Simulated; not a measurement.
# Y2Si: one candidate structure

Aim: relax Y2Si from this start, CaCl2 type (Pnnm, No. 58), and see where it ends.

Method: DFT PBE, scalar-relativistic, plane waves, PAW.

1 further run of the same task is left out (it didn't finish).

## (1) The starting structure

The structure is orthorhombic, space group Pnnm (No. 58). Conventional cell: a = 5.920 Å, b = 6.100 Å, c = 3.985 Å, α = 90.00°, β = 90.00°, γ = 90.00°. Around Y (site symmetry m) lie 3 Si at 2.57 to 2.62 Å. Si (site symmetry 2/m) is surrounded by 6 Y at 2.57 to 2.62 Å.

Coordinates:

```cif
data_structure
_symmetry_space_group_name_H-M 'Pnnm'
_symmetry_Int_Tables_number 58
_cell_length_a 5.9199
_cell_length_b 6.1002
_cell_length_c 3.9846
_cell_angle_alpha 90.000
_cell_angle_beta 90.000
_cell_angle_gamma 90.000
_cell_volume 143.89
loop_
_atom_site_label
_atom_site_type_symbol
_atom_site_symmetry_multiplicity
_atom_site_Wyckoff_symbol
_atom_site_fract_x
_atom_site_fract_y
_atom_site_fract_z
_atom_site_occupancy
Y1 Y 4 g 0.22500 0.82500 0.50000 1
Si1 Si 2 a 0.50000 0.50000 0.50000 1
```

## (2) Probe: one point at the start

input.yaml

```yaml
crystal:
  lattice:
    - [5.9199226626, 0.0, 0.0]
    - [0.0, 6.100176718, 0.0]
    - [0.0, 0.0, 3.9845633306]
  atoms:
    - { symbol: "Y", position: [0.225, 0.825, 0.5] }
    - { symbol: "Y", position: [0.725, 0.675, 0.0] }
    - { symbol: "Y", position: [0.775, 0.175, 0.5] }
    - { symbol: "Y", position: [0.275, 0.325, 0.0] }
    - { symbol: Si, position: [0.5, 0.5, 0.5] }
    - { symbol: Si, position: [0.0, 0.0, 0.0] }
basis:
  ecutwfc: 420
kpoints:
  mp_grid: { grid: [4, 4, 4] }
hamiltonian:
  xc: pbe
scf:
  occupations: { method: gaussian, width: 0.1 }
  lower_state_search: "off"
output:
  forces: true
  stress: true
  eigenvalues: true
```

On the command line:

```console
$ dft run input.yaml --threads 1 --pin off --max-ram 2560MiB --backend cpu --events-out ev --progress --plain --runs-dir out
```

Standard output (excerpt; [...] marks lines left out):

```text
Warning: RAYON_NUM_THREADS=1 ignored (pool sized by the plan → 1); use --threads N
[...]
Pseudopotentials: kind: paw
Pseudopotential: Y, paw, valence charge 11, recommended cutoff 420 eV (normal), Y.paw
Pseudopotential: Si, paw, valence charge 4, recommended cutoff 420 eV (normal), Si.paw
Functional definition: PBE
[...]
Crystal: 6 atoms, lattice volume = 143.893 Å³
Basis set: ecut = 420 eV, 2811 PW (Γ), exchange–correlation on 80×90×54 points (8 copies of the dense FFT grid, shifted against one another)
Bands: 32, of which v1, the nominal top of the filled ones, is band 26 counted from 1 (25 counted from 0)
Symmetry: 8 space group operations
Space group: Pnnm (ITA 58), of the structure as read, at distance tolerance 5.2e-5 Å
[...]
SCF converged after 6 iterations
Free energy (F): -16665.990539 eV
[...]
E sigma→0 (E₀):  -16665.968705 eV
Entropy (-TS):   -0.043668 eV (-7.278 meV/atom)
Fermi energy:    10.186407 eV
[...]
--- Forces (eV/Å), atoms counted from 1 ---
  atom   1  Y      0.48389111     0.26373077     0.00000000
  atom   2  Y      0.48389111    -0.26373077     0.00000000
  atom   3  Y     -0.48389111    -0.26373077     0.00000000
  atom   4  Y     -0.48389111     0.26373077     0.00000000
  atom   5  Si     0.00000000     0.00000000     0.00000000
  atom   6  Si     0.00000000     0.00000000     0.00000000
[...]
--- Stress (GPa, compression-positive) ---
       22.317801       0.000000       0.000000
        0.000000      22.019696       0.000000
        0.000000       0.000000      21.905826
  P = ⅓ Tr σ = 22.0811 GPa (220.811 kbar)
--- Band table (eV; the first three rows and the last of 27) ---
[...]
```

It took 3.7 s on 1 thread of Intel Xeon 6975P-C (Granite Rapids), shared host; peak memory 0.46 GiB.

The probe gives pressure 22.1 GPa, largest force 0.55 eV/Å, gap on this mesh none (metal). With stress or forces this large, a rough relaxation on a coarse mesh goes ahead of the careful one.

(Continued in part 2 of 3.)
